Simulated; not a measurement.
**Li3Sc: structure types compared**

Which of 2 starting structures gives the lowest energy for Li3Sc? Each is relaxed alike.

Method: DFT PBE, scalar-relativistic, plane waves, PAW.

### Step 1. Starting point

It takes space group Pm-3n (No. 223, cubic). Conventional cell: a = 5.529 Å, b = 5.529 Å, c = 5.529 Å, α = 90.00°, β = 90.00°, γ = 90.00°. Li (site symmetry -4m2) has 2 Li at 2.76 Å and 4 Sc at 3.09 Å as nearest neighbours. Sc (site symmetry m-3) is surrounded by 12 Li at 3.09 Å.

Structure file:

```cif
data_structure
_symmetry_space_group_name_H-M 'P 1'
_symmetry_Int_Tables_number 1
_cell_length_a 5.5292
_cell_length_b 5.5292
_cell_length_c 5.5292
_cell_angle_alpha 90.000
_cell_angle_beta 90.000
_cell_angle_gamma 90.000
_cell_volume 169.04
loop_
_atom_site_label
_atom_site_type_symbol
_atom_site_fract_x
_atom_site_fract_y
_atom_site_fract_z
_atom_site_occupancy
Li1 Li 0.00000 0.50000 0.25000 1
Li2 Li 0.00000 0.50000 0.75000 1
Li3 Li 0.25000 0.00000 0.50000 1
Li4 Li 0.75000 0.00000 0.50000 1
Li5 Li 0.50000 0.75000 0.00000 1
Li6 Li 0.50000 0.25000 0.00000 1
Sc1 Sc 0.00000 0.00000 0.00000 1
Sc2 Sc 0.50000 0.50000 0.50000 1
```

This is candidate A: A15 type (Pm-3n, No. 223).

### Step 2. Quick check of gap, pressure and forces (candidate A)

File input.yaml:

```yaml
crystal:
  lattice:
    - [5.5292078342, 0.0, 0.0]
    - [0.0, 5.5292078342, 0.0]
    - [0.0, 0.0, 5.5292078342]
  atoms:
    - { symbol: Li, position: [0.0, 0.5, 0.25] }
    - { symbol: Li, position: [0.0, 0.5, 0.75] }
    - { symbol: Li, position: [0.25, 0.0, 0.5] }
    - { symbol: Li, position: [0.75, 0.0, 0.5] }
    - { symbol: Li, position: [0.5, 0.75, 0.0] }
    - { symbol: Li, position: [0.5, 0.25, 0.0] }
    - { symbol: Sc, position: [0.0, 0.0, 0.0] }
    - { symbol: Sc, position: [0.5, 0.5, 0.5] }
basis:
  ecutwfc: 420
kpoints:
  mp_grid: { grid: [4, 4, 4] }
hamiltonian:
  xc: pbe
scf:
  occupations: { method: gaussian, width: 0.1 }
  lower_state_search: "off"
output:
  forces: true
  stress: true
  eigenvalues: true
```

On the command line:

```
> dft run input.yaml --threads 1 --pin off --max-ram 2560MiB --backend cpu --events-out ev --progress --plain --runs-dir out
```

The program printed, cut to the lines that bear on the results:

```text
[...]
SCF converged after 6 iterations
Free energy (F): -5498.042733 eV
[...]
E sigma→0 (E₀):  -5498.032207 eV
Entropy (-TS):   -0.021051 eV (-2.631 meV/atom)
Fermi energy:    3.393247 eV
[...]
--- Forces (eV/Å), atoms counted from 1 ---
  atom   1  Li    -0.00000000     0.00000000     0.00000000
  atom   2  Li    -0.00000000     0.00000000     0.00000000
  atom   3  Li     0.00000000     0.00000000     0.00000000
  atom   4  Li     0.00000000    -0.00000000    -0.00000000
  atom   5  Li    -0.00000000     0.00000000     0.00000000
  atom   6  Li     0.00000000     0.00000000     0.00000000
  atom   7  Sc     0.00000000     0.00000000     0.00000000
  atom   8  Sc     0.00000000    -0.00000000    -0.00000000
[...]
--- Stress (GPa, compression-positive) ---
       -1.241138       0.000000       0.000000
        0.000000      -1.241138       0.000000
        0.000000       0.000000      -1.241138
  P = ⅓ Tr σ = -1.2411 GPa (-12.411 kbar)
--- Band table (eV; the first three rows and the last of 10) ---
[...]
```

Wall time 2.8 s (1 thread of Arm Neoverse V1, shared host); peak memory 0.38 GiB.

The probe gives pressure -1.2 GPa, largest force 0.00 eV/Å, gap on this mesh none (metal). By this gap the next run takes a mesh of 8×8×8.

### Step 3. Full relaxation (candidate A)

input.yaml, as its differences from that of step 2:

```diff
@@ -17,3 +17,3 @@
 kpoints:
-  mp_grid: { grid: [4, 4, 4] }
+  mp_grid: { grid: [8, 8, 8] }
 hamiltonian:
@@ -22,3 +22,2 @@
   occupations: { method: gaussian, width: 0.1 }
-  lower_state_search: "off"
 output:
@@ -27 +26,6 @@
   eigenvalues: true
+relax:
+  adjacent_minimum: "off"
+  f_tol: 0.01
+  max_steps: 80
+  cell: { stress_tol: 0.05 }
```

On the command line:

```
> dft run input.yaml --threads 1 --pin off --max-ram 2560MiB --backend cpu --events-out ev --progress --plain --runs-dir out
```

The program printed, cut to the lines that bear on the results:

```text
Warning: RAYON_NUM_THREADS=1 ignored (pool sized by the plan → 1); use --threads N
[...]
Pseudopotentials: kind: paw
Pseudopotential: Li, paw, valence charge 3, recommended cutoff 420 eV (normal), Li.paw
Pseudopotential: Sc, paw, valence charge 11, recommended cutoff 420 eV (normal), Sc.paw
Functional definition: PBE
[...]
Crystal: 8 atoms, lattice volume = 169.040 Å³
Basis set: ecut = 420 eV, 3287 PW (Γ), exchange–correlation on 80×80×80 points (8 copies of the dense FFT grid, shifted against one another)
Bands: 28, of which v1, the nominal top of the filled ones, is band 20 counted from 1 (19 counted from 0)
Symmetry: 48 space group operations
Space group: Pm-3n (ITA 223), of the structure as read, at distance tolerance 5.5e-5 Å
k-points: 35 of 512
[...]
SCF iter   1: F=—  HF=-5498.067140 eV  |F-HF|=—  |Δ(HF+E_count)|=         —  Δρ=1.09e-3  dr2=3.07e-3  ethr=1.77e-3  ⟨swp⟩=5.6  Hψ=3833  notcnv=0
[...]
        0.000000      -0.000000       0.039381
  P = ⅓ Tr σ = 0.0394 GPa (0.394 kbar)
--- Band table (eV; the first three rows and the last of 35) ---
[...]
--- Relaxed structure (2 steps of the walk, 2 accepted, 1 SCFs on fresh bases) ---
  F+E_penalty+E_count = -5498.11179556 eV   max|allowed force component| = 6.830e-18 eV/Å   (the final SCF, on the basis selected at the relaxed cell)
  cell:  # Å, volume = 158.3185 Å³
    - [5.4097500893489245, 5.7777898331617076e-34, 0.0]
    - [5.7777898331617076e-34, 5.4097500893489245, 0.0]
    - [0.0, 0.0, 5.4097500893489245]
  atoms:
    - { symbol: Li, position: [-1.8141631546154717e-35, 0.5, 0.25] }
    - { symbol: Li, position: [-1.4005339553631444e-34, 0.5, 0.75] }
    - { symbol: Li, position: [0.25, 5.642047410854116e-35, 0.5] }
    - { symbol: Li, position: [0.75, 9.850905929562012e-35, 0.5] }
    - { symbol: Li, position: [0.5, 0.75, -4.53540788653868e-36] }
    - { symbol: Li, position: [0.5, 0.25, 1.269914208230831e-36] }
    - { symbol: Sc, position: [6.313287778061841e-35, 5.623905779307959e-36, 1.433188892146223e-35] }
    - { symbol: Sc, position: [0.5, 0.5, 0.5] }
```

Wall time 30 s (1 thread of Arm Neoverse V1, shared host); peak memory 0.47 GiB.

Step by step:

```csv
step,E - E(step 1) (eV/cell),largest force component (eV/Å),pressure (GPa),volume (Å³)
1,0.0000,0.0000,-1.29,169.04
2,-0.0447,0.0000,0.04,158.32
3,-0.0440,0.0000,0.04,158.32
```

Step 1 is the start. Step 3 repeats the geometry before it on a plane-wave basis chosen anew for that cell, so its energy need not be comparable with the rows above.

|  | before | after | change |
| --- | --- | --- | --- |
| a (Å) | 5.529 | 5.410 | -2.2 % |
| b (Å) | 5.529 | 5.410 | -2.2 % |
| c (Å) | 5.529 | 5.410 | -2.2 % |
| volume (Å³/atom) | 21.13 | 19.79 | -6.3 % |
| shortest distance (Å) | 2.765 | 2.705 | -2.2 % |
| space group (0.01 Å) | Pm-3n | Pm-3n | same |

The run keeps the 48 symmetry operations of the start, so it could not have lowered the symmetry.

### Step 4. Relaxation repeated from the new cell (candidate A)

input.yaml, as its differences from that of step 3:

```diff
@@ -2,5 +2,5 @@
   lattice:
-    - [5.5292078342, 0.0, 0.0]
-    - [0.0, 5.5292078342, 0.0]
-    - [0.0, 0.0, 5.5292078342]
+    - [5.4097500893, 0.0, 0.0]
+    - [0.0, 5.4097500893, 0.0]
+    - [0.0, 0.0, 5.4097500893]
   atoms:
```

On the command line:

```
> dft run input.yaml --threads 1 --pin off --max-ram 2560MiB --backend cpu --events-out ev --progress --plain --runs-dir out
```

The program printed, cut to the lines that bear on the results:

```text
Warning: RAYON_NUM_THREADS=1 ignored (pool sized by the plan → 1); use --threads N
[...]
[... 4 set-up lines as earlier in the session ...]
[...]
Crystal: 8 atoms, lattice volume = 158.318 Å³
Basis set: ecut = 420 eV, 3071 PW (Γ), exchange–correlation on 80×80×80 points (8 copies of the dense FFT grid, shifted against one another)
Bands: 28, of which v1, the nominal top of the filled ones, is band 20 counted from 1 (19 counted from 0)
[... 1 set-up line as earlier in the session ...]
Space group: Pm-3n (ITA 223), of the structure as read, at distance tolerance 5.4e-5 Å
k-points: 35 of 512
[...]
SCF iter   1: F=—  HF=-5498.111859 eV  |F-HF|=—  |Δ(HF+E_count)|=         —  Δρ=1.71e-3  dr2=8.22e-3  ethr=1.77e-3  ⟨swp⟩=5.9  Hψ=3870  notcnv=0
[...]
  atom   8  Sc     0.00000000    -0.00000000     0.00000000
[...]
--- Stress (GPa, compression-positive) ---
        0.039381       0.000000       0.000000
        0.000000       0.039381       0.000000
        0.000000       0.000000       0.039381
  P = ⅓ Tr σ = 0.0394 GPa (0.394 kbar)
--- Band table (eV; the first three rows and the last of 35) ---
[...]
--- Relaxed structure (1 steps of the walk, 1 accepted, 1 SCFs on fresh bases) ---
  F+E_penalty+E_count = -5498.11179556 eV   max|allowed force component| = 9.396e-19 eV/Å   (the final SCF, on the basis selected at the relaxed cell)
  cell:  # Å, volume = 158.3185 Å³
    - [5.4097500893, 0.0, 0.0]
    - [0.0, 5.4097500893, 0.0]
    - [0.0, 0.0, 5.4097500893]
  atoms:
    - { symbol: Li, position: [0.0, 0.5, 0.25] }
    - { symbol: Li, position: [0.0, 0.5, 0.75] }
    - { symbol: Li, position: [0.25, 0.0, 0.5] }
    - { symbol: Li, position: [0.75, 0.0, 0.5] }
    - { symbol: Li, position: [0.5, 0.75, 0.0] }
    - { symbol: Li, position: [0.5, 0.25, 0.0] }
    - { symbol: Sc, position: [0.0, 0.0, 0.0] }
    - { symbol: Sc, position: [0.5, 0.5, 0.5] }
```

It took 20 s on 1 thread of Arm Neoverse V1, shared host; peak memory 0.46 GiB.

Relaxation path:

```
step  E - E(step 1) (eV/cell)  largest force component (eV/Å)  pressure (GPa)  volume (Å³)
   1                   0.0000                          0.0000            0.04       158.32
   2                   0.0000                          0.0000            0.04       158.32
```

Step 1 is the start. Step 2 repeats the geometry before it on a plane-wave basis chosen anew for that cell, so its energy need not be comparable with the rows above.

|  | before | after | change |
| --- | --- | --- | --- |
| a (Å) | 5.410 | 5.410 | 0.0 % |
| b (Å) | 5.410 | 5.410 | 0.0 % |
| c (Å) | 5.410 | 5.410 | 0.0 % |
| volume (Å³/atom) | 19.79 | 19.79 | 0.0 % |
| shortest distance (Å) | 2.705 | 2.705 | 0.0 % |
| space group (0.01 Å) | Pm-3n | Pm-3n | same |

The run keeps the 48 symmetry operations of the start, so it could not have lowered the symmetry.

### Step 5. Stability test: the unmoved cell on a coarse mesh (candidate A)

input.yaml, as its differences from that of step 4:

```diff
@@ -17,3 +17,3 @@
 kpoints:
-  mp_grid: { grid: [8, 8, 8] }
+  mp_grid: { grid: [4, 4, 4] }
 hamiltonian:
@@ -26,6 +26 @@
   eigenvalues: true
-relax:
-  adjacent_minimum: "off"
-  f_tol: 0.01
-  max_steps: 80
-  cell: { stress_tol: 0.05 }
```

On the command line:

```
> dft run input.yaml --threads 1 --pin off --max-ram 2560MiB --backend cpu --events-out ev --progress --plain --runs-dir out
```

The program printed, cut to the lines that bear on the results:

```text
Warning: RAYON_NUM_THREADS=1 ignored (pool sized by the plan → 1); use --threads N
[...]
[... 4 set-up lines as earlier in the session ...]
[...]
Crystal: 8 atoms, lattice volume = 158.318 Å³
Basis set: ecut = 420 eV, 3071 PW (Γ), exchange–correlation on 80×80×80 points (8 copies of the dense FFT grid, shifted against one another)
Bands: 28, of which v1, the nominal top of the filled ones, is band 20 counted from 1 (19 counted from 0)
[... 2 set-up lines as earlier in the session ...]
k-points: 10 of 64
[...]
SCF iter   1: F=—  HF=-5498.084472 eV  |F-HF|=—  |Δ(HF+E_count)|=         —  Δρ=2.15e-3  dr2=1.12e-2  ethr=1.77e-3  ⟨swp⟩=5.7  Hψ=1099  notcnv=0
[...]
SCF converged after 6 iterations
Free energy (F): -5498.083960 eV
[...]
E sigma→0 (E₀):  -5498.073554 eV
Entropy (-TS):   -0.020813 eV (-2.602 meV/atom)
Fermi energy:    3.793020 eV
[...]
--- Forces (eV/Å), atoms counted from 1 ---
  atom   1  Li     0.00000000     0.00000000     0.00000000
  atom   2  Li     0.00000000     0.00000000     0.00000000
  atom   3  Li     0.00000000     0.00000000     0.00000000
  atom   4  Li     0.00000000    -0.00000000     0.00000000
  atom   5  Li    -0.00000000     0.00000000     0.00000000
  atom   6  Li     0.00000000     0.00000000     0.00000000
  atom   7  Sc     0.00000000    -0.00000000     0.00000000
  atom   8  Sc     0.00000000    -0.00000000    -0.00000000
[...]
--- Stress (GPa, compression-positive) ---
        0.073871      -0.000000       0.000000
        0.000000       0.073871       0.000000
        0.000000       0.000000       0.073871
  P = ⅓ Tr σ = 0.0739 GPa (0.739 kbar)
--- Band table (eV; the first three rows and the last of 10) ---
[...]
```

Wall time 2.5 s (1 thread of Arm Neoverse V1, shared host); peak memory 0.38 GiB.

### Step 6. Random kick, then relaxation (candidate A)

Atoms are moved at random (σ = 0.05 Å a coordinate) and the cell is strained at random by about 1.5 %.

File input.yaml:

```yaml
crystal:
  lattice:
    - [5.4757740776, 0.1268441607, -0.0456235173]
    - [0.1268441607, 5.4112960152, 0.0690027681]
    - [-0.0456235173, 0.0690027681, 5.6257906691]
  atoms:
    - { symbol: Li, position: [0.0165786441, 0.4923368576, 0.2574328374] }
    - { symbol: Li, position: [-0.0120267083, 0.5144403641, 0.7486719529] }
    - { symbol: Li, position: [0.2367834709, 0.0096517372, 0.4990479902] }
    - { symbol: Li, position: [0.749159578, -0.0086552831, 0.5144596644] }
    - { symbol: Li, position: [0.4981195987, 0.7575131174, -0.0066140569] }
    - { symbol: Li, position: [0.5191234, 0.2357078518, 0.0063815444] }
    - { symbol: Sc, position: [-0.0093497543, 0.0034972096, 0.00368108] }
    - { symbol: Sc, position: [0.5016117708, 0.4955081455, 0.4769389876] }
basis:
  ecutwfc: 420
kpoints:
  mp_grid: { grid: [4, 4, 4] }
hamiltonian:
  xc: pbe
scf:
  occupations: { method: gaussian, width: 0.1 }
output:
  forces: true
  stress: true
  eigenvalues: true
relax:
  adjacent_minimum: "off"
  f_tol: 0.015
  max_steps: 120
  cell: { stress_tol: 0.15 }
```

On the command line:

```
> dft run input.yaml --threads 1 --pin off --max-ram 2560MiB --backend cpu --events-out ev --progress --plain --runs-dir out
```

The program printed, cut to the lines that bear on the results:

```text
Warning: RAYON_NUM_THREADS=1 ignored (pool sized by the plan → 1); use --threads N
[...]
[... 4 set-up lines as earlier in the session ...]
[...]
Crystal: 8 atoms, lattice volume = 166.569 Å³
Basis set: ecut = 420 eV, 3237 PW (Γ), exchange–correlation on 80×80×80 points (8 copies of the dense FFT grid, shifted against one another)
Bands: 28, of which v1, the nominal top of the filled ones, is band 20 counted from 1 (19 counted from 0)
Symmetry: 1 space group operations
Space group: P1 (ITA 1), of the structure as read, at distance tolerance 5.5e-5 Å
k-points: 36 of 64 (time reversal used)
[...]
SCF iter   1: F=—  HF=-5497.931387 eV  |F-HF|=—  |Δ(HF+E_count)|=         —  Δρ=1.84e-3  dr2=9.07e-3  ethr=1.77e-3  ⟨swp⟩=5.6  Hψ=3923  notcnv=0
[...]
  cell:  # Å, volume = 159.0613 Å³
    - [5.420932167683438, 0.09988420968579, -0.028601530065894797]
    - [0.09901454737609987, 5.417765696474248, 0.07123962660283234]
    - [-0.029855859925408755, 0.07391448149582042, 5.41886329023187]
  atoms:
    - { symbol: Li, position: [-0.0014170459753186531, 0.49474220975219835, 0.2504033041981223] }
    - { symbol: Li, position: [0.003126618383830885, 0.5057201767083167, 0.7502133270795805] }
    - { symbol: Li, position: [0.24977218912862767, 0.0073767821702690395, 0.5045324143001293] }
    - { symbol: Li, position: [0.7500464326780709, -0.007661624497663559, 0.4998499531066216] }
    - { symbol: Li, position: [0.5066045523024365, 0.7498406448558758, -0.008035530471928948] }
    - { symbol: Li, position: [0.4917083022536215, 0.24984100174428814, 0.003069831994821832] }
    - { symbol: Sc, position: [-0.001346691959907278, 0.0003105314185313483, 0.0037157956104585704] }
    - { symbol: Sc, position: [0.5015056430886382, 0.4998302779481842, 0.496250904182195] }
```

It took 63 s on 1 thread of Arm Neoverse V1, shared host; peak memory 0.44 GiB.

Relaxation path:

| step | E - E(step 1) (eV/cell) | largest force component (eV/Å) | pressure (GPa) | volume (Å³) |
| --- | --- | --- | --- | --- |
| 1 | 0.0000 | 0.4112 | -0.81 | 166.57 |
| 2 | -0.1329 | 0.1753 | -0.20 | 160.48 |
| 3 | -0.1535 | 0.0057 | -0.03 | 159.06 |
| 4 | -0.1531 | 0.0057 | -0.03 | 159.06 |

Step 1 is the start. Step 4 repeats the geometry before it on a plane-wave basis chosen anew for that cell, so its energy need not be comparable with the rows above.

|  | before | after | change |
| --- | --- | --- | --- |
| a (Å) | 5.477 | 5.422 | -1.0 % |
| b (Å) | 5.413 | 5.419 | +0.1 % |
| c (Å) | 5.626 | 5.419 | -3.7 % |
| α (°) | 88.58 | 88.47 | -0.1 % |
| β (°) | 90.93 | 90.60 | -0.4 % |
| γ (°) | 87.34 | 87.90 | +0.6 % |
| volume (Å³/atom) | 20.82 | 19.88 | -4.5 % |
| shortest distance (Å) | 2.599 | 2.710 | +4.3 % |
| space group (0.01 Å) | P1 | P1 | same |

Against the unmoved cell on the same mesh the energy changed by -0.1 meV/atom and the volume by +0.5 %; the space group found is Cc at a tolerance of 0.1 Å. 

### Step 7. Candidate B: TiAl3 (D0_22) type (I4/mmm, No. 139)

Symmetry: I4/mmm, No. 139, tetragonal system. Conventional cell: a = 4.208 Å, b = 4.208 Å, c = 9.399 Å, α = 90.00°, β = 90.00°, γ = 90.00°. Around Li (site symmetry 4/mmm) lie 4 Sc at 2.98 Å and 8 Li at 3.15 Å. Li (site symmetry -4m2) is surrounded by 8 Li at 2.98 to 3.15 Å and 4 Sc at 3.15 Å. Around Sc (site symmetry 4/mmm) lie 12 Li at 2.98 to 3.15 Å.

```xyz
4
Lattice="-2.1038 2.1038 4.6994 2.1038 -2.1038 4.6994 2.1038 2.1038 -4.6994" Properties=species:S:1:pos:R:3 pbc="T T T"
Li    0.0000    0.0000    4.6994
Li    2.1038    0.0000    2.3497
Li    0.0000    2.1038    2.3497
Sc    0.0000    0.0000    0.0000
```

### Step 8. Probe: one point at the start (candidate B)

File input.yaml:

```yaml
crystal:
  lattice:
    - [-2.103812101, 2.103812101, 4.6994244334]
    - [2.103812101, -2.103812101, 4.6994244334]
    - [2.103812101, 2.103812101, -4.6994244334]
  atoms:
    - { symbol: Li, position: [0.5, 0.5, 0.0] }
    - { symbol: Li, position: [0.25, 0.75, 0.5] }
    - { symbol: Li, position: [0.75, 0.25, 0.5] }
    - { symbol: Sc, position: [0.0, 0.0, 0.0] }
basis:
  ecutwfc: 420
kpoints:
  mp_grid: { grid: [6, 6, 6] }
hamiltonian:
  xc: pbe
scf:
  occupations: { method: gaussian, width: 0.1 }
  lower_state_search: "off"
output:
  forces: true
  stress: true
  eigenvalues: true
```

On the command line:

```
> dft run input.yaml --threads 1 --pin off --max-ram 2560MiB --backend cpu --events-out ev --progress --plain --runs-dir out
```

The program printed, cut to the lines that bear on the results:

```text
[...]
SCF converged after 7 iterations
Free energy (F): -2749.046598 eV
[...]
E sigma→0 (E₀):  -2749.037579 eV
Entropy (-TS):   -0.018039 eV (-4.510 meV/atom)
Fermi energy:    3.524041 eV
[...]
--- Forces (eV/Å), atoms counted from 1 ---
  atom   1  Li     0.00000000     0.00000000    -0.00000000
  atom   2  Li     0.00000000    -0.00000000     0.00000000
  atom   3  Li     0.00000000    -0.00000000     0.00000000
  atom   4  Sc    -0.00000000     0.00000000     0.00000000
[...]
--- Stress (GPa, compression-positive) ---
       -0.169690      -0.000000      -0.000000
       -0.000000      -0.169690       0.000000
       -0.000000       0.000000      -0.576678
  P = ⅓ Tr σ = -0.3054 GPa (-3.054 kbar)
--- Band table (eV; the first three rows and the last of 30) ---
  k-point 0: bands = ["-46.9120", "-42.4780", "-42.4610", "-42.2664", "-25.6039", "-25.4613", "-25.4613", "-0.5803", "3.5459", "3.7219", "4.1511", "4.1511", "4.2752", "5.0092"]
[...]
```

It took 2.2 s on 1 thread of Arm Neoverse V1, shared host; peak memory 0.36 GiB.

Read-out: pressure -0.3 GPa, largest force 0.00 eV/Å, gap on this mesh none (metal). The gap decides the next run's mesh: 16×16×16 points.

(Part 1 of 2 ends here.)
